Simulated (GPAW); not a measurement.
The system is NbSi.

```xyz
2
Lattice="3.1564 0.0000 0.0000 0.0000 3.1564 0.0000 0.0000 0.0000 3.1564" Properties=species:S:1:pos:R:3 pbc="T T T"
Nb    0.0000    0.0000    0.0000
Si    1.5782    1.5782    1.5782
```

The cell was built by a generator and needn't be a form met in nature.

```yaml
Program: GPAW 26.7.0
Task: relaxation of cell and atoms
Functional: LDA
Potentials_or_basis: the program's PAW data sets (release 1.2.1) made for this functional
Cutoff: 600 eV
Basis: pw
k_mesh: 8 × 8 × 8
Occupations: fermi-dirac, width 0.05 eV
Spin: no spin polarisation
```

At the start: pressure -8.2 GPa; volume 15.72 Å³/atom.

Q: Where does the relaxation end?

A: Over 4 steps the energy falls by 19.6 meV/atom and the volume is 14.99 Å³/atom (-4.6 %); space group Pm-3m (No. 221, to 0.05 Å).

The path:
| step | energy change (eV) | largest force (eV/Å) | pressure (GPa) | volume (Å³) |
| --- | --- | --- | --- | --- |
| 1 | 0.0000 | 0.0000 | -8.22 | 31.45 |
| 2 | -0.0231 | 0.0000 | -5.44 | 30.91 |
| 3 | -0.0391 | 0.0000 | 0.34 | 29.93 |
| 4 | -0.0391 | 0.0000 | -0.01 | 29.99 |

Final structure:
```xyz
2
Lattice="3.1068 0.0000 0.0000 0.0000 3.1068 0.0000 0.0000 0.0000 3.1068" Properties=species:S:1:pos:R:3 pbc="T T T"
Nb    0.0000    0.0000    0.0000
Si    1.5534    1.5534    1.5534
```

Caveat: the real-space grid changes only in steps as the cell moves.

Timing: the LDA cell relaxation behind this (2 atoms in its input) took 22 s of wall time on one thread of Intel Xeon 6975P-C (Granite Rapids). The host was shared with other jobs, which can slow a run.
